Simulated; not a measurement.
# Ta3Se2: a trial structure relaxed, part 3 of 3

Aim: relax Ta3Se2 from this start, Ni3S2 type (R32, No. 155), and see where it ends.

DFT r2SCAN, scalar-relativistic, plane waves, PAW.

## 4. Relaxing cell and atoms

Contents of input.yaml:

```yaml
crystal:
  lattice:
    - [2.7359413043, 1.5795964485, 3.6364506495]
    - [-2.7359413043, 1.5795964485, 3.6364506495]
    - [0.0, -3.1591928971, 3.6364506495]
  atoms:
    - { symbol: Ta, position: [0.5, 0.1458115987, 0.8541884013] }
    - { symbol: Ta, position: [0.8541884013, 0.5, 0.1458115987] }
    - { symbol: Ta, position: [0.1458115987, 0.8541884013, 0.5] }
    - { symbol: Se, position: [0.3389610229, 0.3389610229, 0.3389610229] }
    - { symbol: Se, position: [0.6610389771, 0.6610389771, 0.6610389771] }
basis:
  ecutwfc: 500
kpoints:
  mp_grid: { grid: [9, 9, 9] }
hamiltonian:
  xc: r2scan
scf:
  occupations: { method: gaussian, width: 0.1 }
output:
  forces: true
  stress: true
  eigenvalues: true
relax:
  adjacent_minimum: "off"
  f_tol: 0.01
  max_steps: 80
  cell: { stress_tol: 0.05 }
```

The program printed:

```text
Warning: RAYON_NUM_THREADS=1 ignored (pool sized by the plan → 1); use --threads N
Engine: dft, aarch64-unknown-linux-gnu
Pseudopotentials: kind: paw
Pseudopotential: Ta, paw, valence charge 13, recommended cutoff 500 eV (meta_gga), Ta.paw
Pseudopotential: Se, paw, valence charge 16, recommended cutoff 500 eV (meta_gga), Se.paw
Functional definition: r2SCAN
  parameter k0 = 0.174
  parameter k1 = 0.065
  parameter a1 = 4.9479
  exchange = r2scan_x(k0 = k0, k1 = k1, a1 = a1)
  correlation = r2scan_c
Crystal: 5 atoms, lattice volume = 94.294 Å³
Basis set: ecut = 500 eV, 2377 PW (Γ), exchange–correlation on 144×144×144 points (64 copies of the dense FFT grid, shifted against one another)
Bands: 43, of which v1, the nominal top of the filled ones, is band 36 counted from 1 (35 counted from 0)
Symmetry: 6 space group operations
Space group: R32 (ITA 155), of the structure as read, at distance tolerance 4.6e-5 Å
k-points: 85 of 729 (time reversal used)
Non-local potential: Ta, projectors of the file, l = 0: 3, l = 1: 2, l = 2: 2, l = 3: 1
Non-local potential: Se, projectors of the file, l = 0: 2, l = 1: 2, l = 2: 3, l = 3: 1
PAW form: soft (Blöchl's): semilocal exchange-correlation on the pseudo side does not see the compensation charge
PAW frozen core: Ta, regenerated for the run's functional (the file was generated under x = pbe(κ = 0.804, μ = 0.2195149727645171), c = pbe(β = 0.06672455060314922))
PAW frozen core: Se, regenerated for the run's functional (the file was generated under x = pbe(κ = 0.804, μ = 0.2195149727645171), c = pbe(β = 0.06672455060314922))
PAW one-centre angular grid: Ta, 590 points (default); XC on 160 Gauss nodes
PAW one-centre angular grid: Se, 590 points (default); XC on 160 Gauss nodes
Initial density: superposition of atomic densities (neutral atoms: chi_scale 0, normalization atom), corrected by the library's trained network
Initial wavefunctions: pseudopotential atomic-orbital guess
Functional: x = r2scan, c = r2scan; τ floored in thin density (d = 2e-4 eV/Å³)
SCF iter   1: F=—  HF=-40788.974297 eV  |F-HF|=—  |Δ(HF+E_count)|=         —  Δρ=9.44e-3  dr2=8.39e-2  dr2_τ=5.98e-2  ethr=1.77e-3  ⟨swp⟩=6.0  Hψ=14443  notcnv=0
preconditioner: auto → Kerker (q_TF=auto, 2.602 Å⁻¹)  [metal: Δε(μ)=0.017 eV  Ē_g=7.724 eV  σ=0.100 eV  W_gap=0.09  n_scr=20 (ndim 8)  ℏωp=19.9 eV  f_vac=0.000  D(μ)=4.20/eV (n_scr^D=32)]
SCF iter   2: F=—  HF=-40789.087656 eV  |F-HF|=—  |Δ(HF+E_count)|=   1.13e-1  Δρ=6.30e-3  dr2=3.95e-2  dr2_τ=1.05e-3  ethr=1.18e-4  ⟨swp⟩=2.0  Hψ=5967  notcnv=0  defer=146
SCF iter   3: F=—  HF=-40789.091956 eV  |F-HF|=—  |Δ(HF+E_count)|=   4.30e-3  Δρ=1.28e-3  dr2=2.46e-3  dr2_τ=1.28e-4  ethr=5.56e-5  ⟨swp⟩=2.0  Hψ=4536  notcnv=0  defer=146
SCF iter   4: F=—  HF=-40789.091559 eV  |F-HF|=—  |Δ(HF+E_count)|=   3.97e-4  Δρ=7.50e-4  dr2=4.56e-4  dr2_τ=1.81e-5  ethr=3.46e-6  ⟨swp⟩=2.0  Hψ=6287  notcnv=0  defer=146
SCF iter   5: F=—  HF=-40789.091641 eV  |F-HF|=—  |Δ(HF+E_count)|=   8.18e-5  Δρ=2.97e-4  dr2=9.93e-5  dr2_τ=5.24e-6  ethr=6.42e-7  ⟨swp⟩=2.2  Hψ=5119  notcnv=0  defer=146
SCF iter   6: F=—  HF=-40789.091688 eV  |F-HF|=—  |Δ(HF+E_count)|=   4.71e-5  Δρ=9.44e-5  dr2=1.21e-5  dr2_τ=1.90e-7  ethr=1.40e-7  ⟨swp⟩=2.0  Hψ=4590  notcnv=0  defer=146
SCF iter   7: F=—  HF=-40789.091695 eV  |F-HF|=—  |Δ(HF+E_count)|=   6.63e-6  Δρ=1.99e-5  dr2=6.61e-7  dr2_τ=1.62e-8  ethr=1.70e-8  ⟨swp⟩=2.0  Hψ=4682  notcnv=0  defer=146
SCF iter   8: F=-40789.091695 eV  HF=-40789.091695 eV  |F-HF|=1.26e-8  |Δ(HF+E_count)|=   4.30e-7  Δρ=5.40e-6  dr2=4.99e-8  dr2_τ=9.12e-10  ethr=1.41e-10  ⟨swp⟩=10.0  Hψ=16054  notcnv=0
SCF 1 converged in 8 iterations: F = -40789.091695 eV  dr2 = 4.99e-8
relax step   1: F+E_penalty+E_count = -40789.09169529 eV  Δ(F+E_penalty+E_count) = +0.000e0 eV  max|allowed force component| = 3.173e-2 eV/Å  Δτ_max = 0.0000 Å  P = -0.009 GPa  Ω = 94.294 Å³  (8 SCF iters, dr2 threshold 1.00e-7 eV, accepted)
Crystal: 5 atoms, lattice volume = 94.332 Å³
Initial density: handed on by an earlier stage of this run
Initial wavefunctions: those handed on with the density
iter 1 solved again at ethr=1.69e-6 eV; its pass at ethr=3.10e-3 eV (dr2=1.20e-3 eV) is discarded
SCF iter   1: F=—  HF=-40789.089626 eV  |F-HF|=—  |Δ(HF+E_count)|=         —  Δρ=8.64e-4  dr2=1.13e-3  dr2_τ=5.87e-3  ethr=1.69e-6  ⟨swp⟩=2.0  Hψ=15874  notcnv=0
preconditioner: auto → Kerker (q_TF=auto, 2.602 Å⁻¹)  [metal: Δε(μ)=0.010 eV  Ē_g=7.726 eV  σ=0.100 eV  W_gap=0.05  n_scr=20 (ndim 8)  ℏωp=19.9 eV  f_vac=0.000  D(μ)=4.23/eV (n_scr^D=32)]
SCF iter   2: F=—  HF=-40789.091768 eV  |F-HF|=—  |Δ(HF+E_count)|=   2.14e-3  Δρ=5.09e-4  dr2=3.33e-4  dr2_τ=4.21e-6  ethr=1.60e-6  ⟨swp⟩=2.0  Hψ=5333  notcnv=0
SCF iter   3: F=—  HF=-40789.091728 eV  |F-HF|=—  |Δ(HF+E_count)|=   3.99e-5  Δρ=1.04e-4  dr2=2.08e-5  dr2_τ=1.24e-6  ethr=4.70e-7  ⟨swp⟩=2.0  Hψ=6087  notcnv=0
SCF iter   4: F=—  HF=-40789.091734 eV  |F-HF|=—  |Δ(HF+E_count)|=   6.33e-6  Δρ=5.62e-5  dr2=4.69e-6  dr2_τ=3.84e-8  ethr=2.93e-8  ⟨swp⟩=2.0  Hψ=4636  notcnv=0
SCF iter   5: F=—  HF=-40789.091734 eV  |F-HF|=—  |Δ(HF+E_count)|=   1.03e-7  Δρ=1.48e-5  dr2=4.93e-7  dr2_τ=1.00e-8  ethr=6.60e-9  ⟨swp⟩=3.0  Hψ=6622  notcnv=0
SCF iter   6: F=—  HF=-40789.091734 eV  |F-HF|=—  |Δ(HF+E_count)|=   8.79e-8  Δρ=9.42e-6  dr2=1.73e-7  dr2_τ=2.24e-9  ethr=6.94e-10  ⟨swp⟩=2.0  Hψ=6379  notcnv=0
SCF iter   7: F=-40789.091734 eV  HF=-40789.091734 eV  |F-HF|=6.48e-9  |Δ(HF+E_count)|=   3.70e-8  Δρ=2.69e-6  dr2=1.19e-8  dr2_τ=2.46e-10  ethr=8.87e-11  ⟨swp⟩=5.0  Hψ=12460  notcnv=0
SCF 2 converged in 7 iterations: F = -40789.091734 eV  dr2 = 1.19e-8
relax step   2: F+E_penalty+E_count = -40789.09173404 eV  Δ(F+E_penalty+E_count) = -3.875e-5 eV  max|allowed force component| = 1.792e-2 eV/Å  Δτ_max = 0.0059 Å  P = -0.045 GPa  Ω = 94.332 Å³  energy of the carried Pulay correction = -9.314e-6 eV  (7 SCF iters, dr2 threshold 6.29e-8 eV, accepted)
Crystal: 5 atoms, lattice volume = 94.251 Å³
iter 1 solved again at ethr=6.35e-7 eV; its pass at ethr=3.10e-3 eV (dr2=4.51e-4 eV) is discarded
SCF iter   1: F=—  HF=-40789.090933 eV  |F-HF|=—  |Δ(HF+E_count)|=         —  Δρ=4.49e-4  dr2=4.21e-4  dr2_τ=2.31e-3  ethr=6.35e-7  ⟨swp⟩=2.0  Hψ=14569  notcnv=0
preconditioner: auto → Kerker (q_TF=auto, 2.602 Å⁻¹)  [metal: Δε(μ)=0.011 eV  Ē_g=7.726 eV  σ=0.100 eV  W_gap=0.06  n_scr=20 (ndim 8)  ℏωp=19.9 eV  f_vac=0.000  D(μ)=4.22/eV (n_scr^D=32)]
SCF iter   2: F=—  HF=-40789.091850 eV  |F-HF|=—  |Δ(HF+E_count)|=   9.17e-4  Δρ=2.63e-4  dr2=1.22e-4  dr2_τ=1.60e-6  ethr=5.92e-7  ⟨swp⟩=2.0  Hψ=5334  notcnv=0
SCF iter   3: F=—  HF=-40789.091830 eV  |F-HF|=—  |Δ(HF+E_count)|=   2.01e-5  Δρ=5.98e-5  dr2=8.54e-6  dr2_τ=4.61e-7  ethr=1.72e-7  ⟨swp⟩=2.0  Hψ=4671  notcnv=0
SCF iter   4: F=—  HF=-40789.091818 eV  |F-HF|=—  |Δ(HF+E_count)|=   1.20e-5  Δρ=3.26e-5  dr2=1.33e-6  dr2_τ=1.74e-8  ethr=1.20e-8  ⟨swp⟩=2.3  Hψ=5416  notcnv=0
SCF iter   5: F=—  HF=-40789.091818 eV  |F-HF|=—  |Δ(HF+E_count)|=   2.18e-8  Δρ=7.96e-6  dr2=1.34e-7  dr2_τ=6.25e-9  ethr=1.87e-9  ⟨swp⟩=2.0  Hψ=6425  notcnv=0
SCF iter   6: F=—  HF=-40789.091818 eV  |F-HF|=—  |Δ(HF+E_count)|=   5.34e-8  Δρ=4.58e-6  dr2=3.70e-8  dr2_τ=7.69e-10  ethr=2.83e-11  ⟨swp⟩=5.0  Hψ=13588  notcnv=0
SCF iter   7: F=-40789.091818 eV  HF=-40789.091818 eV  |F-HF|=6.69e-10  |Δ(HF+E_count)|=   7.72e-9  Δρ=1.43e-6  dr2=3.07e-9  dr2_τ=1.41e-10  ethr=2.83e-11  ⟨swp⟩=5.1  Hψ=12138  notcnv=0
SCF 3 converged in 7 iterations: F = -40789.091818 eV  dr2 = 3.07e-9
relax step   3: F+E_penalty+E_count = -40789.09181763 eV  Δ(F+E_penalty+E_count) = -8.360e-5 eV  max|allowed force component| = 1.102e-2 eV/Å  Δτ_max = 0.0032 Å  P = +0.090 GPa  Ω = 94.251 Å³  energy of the carried Pulay correction = +1.015e-5 eV  (7 SCF iters, dr2 threshold 2.01e-8 eV, accepted)
Crystal: 5 atoms, lattice volume = 94.316 Å³
iter 1 solved again at ethr=3.44e-8 eV; its pass at ethr=3.10e-3 eV (dr2=2.44e-5 eV) is discarded
SCF iter   1: F=—  HF=-40789.091793 eV  |F-HF|=—  |Δ(HF+E_count)|=         —  Δρ=1.17e-4  dr2=2.49e-5  dr2_τ=4.11e-5  ethr=3.44e-8  ⟨swp⟩=2.1  Hψ=16257  notcnv=0
preconditioner: auto → Kerker (q_TF=auto, 2.602 Å⁻¹)  [metal: Δε(μ)=0.010 eV  Ē_g=7.725 eV  σ=0.100 eV  W_gap=0.06  n_scr=20 (ndim 8)  ℏωp=19.9 eV  f_vac=0.000  D(μ)=4.23/eV (n_scr^D=32)]
SCF iter   2: F=—  HF=-40789.091830 eV  |F-HF|=—  |Δ(HF+E_count)|=   3.69e-5  Δρ=5.98e-5  dr2=6.49e-6  dr2_τ=1.52e-7  ethr=3.44e-8  ⟨swp⟩=2.0  Hψ=5180  notcnv=0
SCF iter   3: F=—  HF=-40789.091829 eV  |F-HF|=—  |Δ(HF+E_count)|=   1.08e-6  Δρ=1.93e-5  dr2=8.85e-7  dr2_τ=3.64e-8  ethr=9.15e-9  ⟨swp⟩=2.0  Hψ=4577  notcnv=0
SCF iter   4: F=—  HF=-40789.091829 eV  |F-HF|=—  |Δ(HF+E_count)|=   1.47e-7  Δρ=7.19e-6  dr2=7.70e-8  dr2_τ=1.58e-9  ethr=1.25e-9  ⟨swp⟩=2.0  Hψ=6426  notcnv=0
SCF iter   5: F=-40789.091829 eV  HF=-40789.091829 eV  |F-HF|=3.80e-9  |Δ(HF+E_count)|=   1.96e-9  Δρ=3.18e-6  dr2=9.42e-9  dr2_τ=5.71e-10  ethr=4.02e-11  ⟨swp⟩=5.0  Hψ=11594  notcnv=0
SCF 4 converged in 5 iterations: F = -40789.091829 eV  dr2 = 9.42e-9
relax step   4: F+E_penalty+E_count = -40789.09182861 eV  Δ(F+E_penalty+E_count) = -1.098e-5 eV  max|allowed force component| = 1.307e-3 eV/Å  Δτ_max = 0.0006 Å  P = -0.029 GPa  Ω = 94.316 Å³  energy of the carried Pulay correction = -5.410e-6 eV  (5 SCF iters, dr2 threshold 2.85e-8 eV, accepted)
Initial wavefunctions: pseudopotential atomic-orbital guess (no wavefunctions were taken with the density)
iter 1 solved again at ethr=1.24e-8 eV; its pass at ethr=3.10e-3 eV (dr2=8.77e-6 eV) is discarded
SCF iter   1: F=—  HF=-40789.091828 eV  |F-HF|=—  |Δ(HF+E_count)|=         —  Δρ=2.73e-5  dr2=2.28e-8  dr2_τ=4.07e-9  ethr=1.24e-8  ⟨swp⟩=4.1  Hψ=26465  notcnv=0
preconditioner: auto → Kerker (q_TF=auto, 2.602 Å⁻¹)  [metal: Δε(μ)=0.011 eV  Ē_g=7.725 eV  σ=0.100 eV  W_gap=0.06  n_scr=20 (ndim 8)  ℏωp=19.9 eV  f_vac=0.000  D(μ)=4.23/eV (n_scr^D=32)]
SCF iter   2: F=—  HF=-40789.091835 eV  |F-HF|=—  |Δ(HF+E_count)|=   6.59e-6  Δρ=1.39e-5  dr2=8.98e-9  dr2_τ=4.59e-8  ethr=3.22e-11  ⟨swp⟩=2.0  Hψ=4887  notcnv=0
SCF iter   3: F=—  HF=-40789.091837 eV  |F-HF|=—  |Δ(HF+E_count)|=   2.01e-6  Δρ=8.59e-7  dr2=9.71e-10  dr2_τ=7.13e-11  ethr=1.26e-11  ⟨swp⟩=2.0  Hψ=5601  notcnv=0
SCF iter   4: F=—  HF=-40789.091837 eV  |F-HF|=—  |Δ(HF+E_count)|=   1.43e-9  Δρ=7.36e-7  dr2=3.57e-10  dr2_τ=9.57e-11  ethr=1.37e-12  ⟨swp⟩=2.0  Hψ=6434  notcnv=0
SCF iter   5: F=-40789.091837 eV  HF=-40789.091837 eV  |F-HF|=2.18e-11  |Δ(HF+E_count)|=   4.13e-9  Δρ=1.32e-7  dr2=1.78e-11  dr2_τ=1.07e-12  ethr=1.00e-12  ⟨swp⟩=3.1  Hψ=14223  notcnv=0
SCF 5 converged in 5 iterations: F = -40789.091837 eV  dr2 = 1.78e-11
relax step   5: F+E_penalty+E_count = -40789.09183692 eV  Δ(F+E_penalty+E_count) = -8.309e-6 eV  max|allowed force component| = 1.302e-3 eV/Å  Δτ_max = 0.0000 Å  P = -0.029 GPa  Ω = 94.316 Å³  stress off target by 3.27e-2 GPa  SCF on the basis re-selected at this cell (its energy is not comparable with the rows above)  (5 SCF iters)
basis re-selected at this cell: Δ(F+E_penalty+E_count) = -8.309e-6 eV, ΔP = +0.000 GPa vs the last step (what re-selecting the basis moved, of the pressure what is left beyond the Pulay correction that the steps carried, after the strain that the cell walked since its last selection, with what the two solves' SCF thresholds leave and, on support functions, any second-order correction that the steps lacked; it is no measure of the basis error at this ecutwfc). This SCF's stress stands 3.27e-2 GPa from its target on what of the cell is left free (relax.cell.stress_tol is 5.00e-2 GPa) and its largest allowed force component is 1.30e-3 eV/Å (relax.f_tol is 1.00e-2 eV/Å): within both
SCF converged after 5 iterations
Free energy (F): -40789.091837 eV
Harris-Foulkes:  -40789.091837 eV  (|F-HF|=2.18e-11)
Internal energy: -40789.070677 eV  (E = F + TS)
E sigma→0 (E₀):  -40789.081257 eV
Entropy (-TS):   -0.021160 eV (-4.232 meV/atom)
Fermi energy:    16.650749 eV
--- Per-component energies (eV) ---
  E_band       = -1062.171978
  E_kinetic    = 1344.818262
  E_local      = -6428.366508  (includes V_loc(G=0)·N_el)
  E_nonlocal   = -1145.013989
  E_hartree    = 2976.580704
  E_xc         = -811.637378
  E_vxc        = -879.987165  (∫ρ·V_xc dr)
  E_paw        = -29120.789150  (= ΣΔE_a)
  E_vpaw       = 49.431936  (= ΣTr[D̂ρ^β])
  E_aug_tail   = -0.000161  (compensation charges beyond the density's cutoff)
  E_vtau       = 43.784197  (kinetic-family band-sum trace: ∫τ·v_τ [+ j·A + Jᵃ·Aᵃ] dr)
  E_ewald      = -7598.864077
  E_core_change = -5.798381  (= ΣΔE_core)
  E_smearing   = -0.021160  (= −TS)
  E_closure    = 0.000000  (closes the sum)
  Σ components = -40789.091837   (vs F -40789.091837, Δ=0.00e0)
--- Forces (eV/Å), atoms counted from 1 ---
  atom   1  Ta    -0.00065124     0.00112797     0.00000000
  atom   2  Ta    -0.00065124    -0.00112797    -0.00000000
  atom   3  Ta     0.00130247    -0.00000000     0.00000000
  atom   4  Se    -0.00000000     0.00000000    -0.00047935
  atom   5  Se     0.00000000    -0.00000000     0.00047935
  max |Σ_I F_I| component: 2.87e-16 eV/Å
--- Stress (GPa, compression-positive) ---
       -0.032653      -0.000000       0.000000
       -0.000000      -0.032653      -0.000000
        0.000000      -0.000000      -0.022882
  P = ⅓ Tr σ = -0.0294 GPa (-0.294 kbar)
--- Band table (eV; the first three rows and the last of 85) ---
  k-point 0: bands = ["-53.7698", "-53.7289", "-53.7289", "-33.8175", "-33.8175", "-33.8151", "-33.8151", "-33.8112", "-33.8073", "-33.7934", "-33.7934", "-33.7902", "-33.7902", "-19.9280", "-19.8679", "-19.8679", "-19.6486", "-19.6486", "-19.6411", "-19.6206", "-19.2447", "-19.2447", "-0.7560", "1.5408", "9.2021", "9.2021", "9.6320", "11.2796", "11.9002", "11.9002", "12.0854", "13.8630", "15.4593", "15.4593", "16.4834", "16.4834", "17.5144", "18.5320", "18.5320", "19.2813", "19.2813", "19.6591", "19.7567"]
  k-point 1: bands = ["-53.7685", "-53.7299", "-53.7291", "-33.8177", "-33.8173", "-33.8152", "-33.8151", "-33.8112", "-33.8074", "-33.7935", "-33.7934", "-33.7902", "-33.7900", "-19.9279", "-19.8777", "-19.8610", "-19.6866", "-19.6806", "-19.5901", "-19.5798", "-19.2620", "-19.2488", "-0.6837", "1.4855", "9.0806", "9.3326", "9.6949", "11.0365", "11.6631", "11.9792", "12.3983", "14.0470", "15.2850", "15.3937", "16.3145", "16.6434", "17.2684", "18.4099", "18.7211", "19.0959", "19.3734", "19.6478", "19.8205"]
  k-point 2: bands = ["-53.7648", "-53.7328", "-53.7299", "-33.8176", "-33.8170", "-33.8156", "-33.8151", "-33.8110", "-33.8077", "-33.7938", "-33.7934", "-33.7901", "-33.7896", "-19.9264", "-19.8881", "-19.8582", "-19.7227", "-19.6935", "-19.5450", "-19.5203", "-19.3056", "-19.2607", "-0.4794", "1.3254", "9.0647", "9.3824", "9.7327", "10.6403", "11.5027", "12.1318", "12.8325", "14.3611", "14.9487", "15.2410", "16.0991", "16.7800", "17.0210", "18.2093", "18.3066", "19.1931", "19.3013", "19.6360", "19.8727"]
  k-point 84: bands = ["-53.7662", "-53.7309", "-53.7302", "-33.8174", "-33.8172", "-33.8160", "-33.8160", "-33.8103", "-33.8087", "-33.7933", "-33.7932", "-33.7900", "-33.7899", "-20.0292", "-19.8380", "-19.8303", "-19.6929", "-19.6845", "-19.5954", "-19.5875", "-19.2567", "-19.2436", "0.5062", "1.3961", "7.2948", "9.1175", "9.3018", "10.7232", "11.5661", "11.6808", "14.4489", "14.8492", "15.1735", "15.3776", "16.2223", "16.3673", "17.1286", "17.2494", "17.6453", "18.3051", "18.4030", "18.6838", "19.7537"]
--- Relaxed structure (4 steps of the walk, 4 accepted, 1 SCFs on fresh bases) ---
  F+E_penalty+E_count = -40789.09183692 eV   max|allowed force component| = 1.302e-3 eV/Å   (the final SCF, on the basis selected at the relaxed cell)
  cell:  # Å, volume = 94.3160 Å³
    - [2.7350502671928787, 1.5790820079942849, 3.6396861960259543]
    - [-2.7350502671928787, 1.5790820079942849, 3.6396861960259543]
    - [-4.183356741292235e-35, -3.1581640160386146, 3.639686196004243]
  atoms:
    - { symbol: Ta, position: [0.5, 0.1461967815946621, 0.8538032184053379] }
    - { symbol: Ta, position: [0.8538032184053379, 0.4999999999999999, 0.14619678159466198] }
    - { symbol: Ta, position: [0.14619678159466204, 0.8538032184053379, 0.4999999999999999] }
    - { symbol: Se, position: [0.33863864710760977, 0.33863864710760977, 0.33863864710760966] }
    - { symbol: Se, position: [0.6613613528923904, 0.6613613528923904, 0.6613613528923904] }
```

Wall time 15 min (1 thread of an Arm CPU, shared host); peak memory 0.72 GiB.

Step by step:

```
step  energy from step 1 (eV/cell)  largest force component (eV/Å)  pressure (GPa)  volume (Å³)
   1                        0.0000                          0.0317           -0.01        94.29
   2                        0.0000                          0.0179           -0.04        94.33
   3                       -0.0001                          0.0110            0.09        94.25
   4                       -0.0001                          0.0013           -0.03        94.32
   5                       -0.0001                          0.0013           -0.03        94.32
```

Step 1 is the start. Step 5 repeats the geometry before it on a plane-wave basis chosen anew for that cell, so its energy need not be comparable with the rows above.

Lengths and angles in the start's conventional setting:

|  | before | after | change |
| --- | --- | --- | --- |
| a (Å) | 5.472 | 5.470 | 0.0 % |
| b (Å) | 5.472 | 5.470 | 0.0 % |
| c (Å) | 10.909 | 10.919 | +0.1 % |
| volume (Å³/atom) | 18.86 | 18.86 | 0.0 % |
| shortest distance (Å) | 2.582 | 2.581 | 0.0 % |
| space group (0.01 Å) | R32 | R32 | same |

The run keeps the 6 symmetry operations of the start, so it could not have lowered the symmetry.

## 5. Results

The summary covers parts 1 to 3. Changes of volume or cell count from the first structure of part 1.

Formation energies count from the elements, computed with the same settings in runs not shown here.

```
                          quantity                                                                        value
               cell (conventional)  a = 5.470 Å, b = 5.470 Å, c = 10.919 Å, α = 90.00°, β = 90.00°, γ = 120.00°
                       space group                                                                R32 (No. 155)
                            volume                                                                18.86 Å³/atom
                   gap on the mesh                                                                 none (metal)
formation energy from the elements                                                               +0.026 eV/atom
```

**Reading.** The space group stayed R32, and from the first guess the volume went from 19.24 to 18.86 Å³/atom. The formation energy of +0.03 eV/atom is positive, so the elements lie lower than this structure; another structure of the compound can lie lower. Spin-orbit coupling is left out for Ta. The final runs have no spin polarisation, so no magnetic state was tried and one may lie lower.
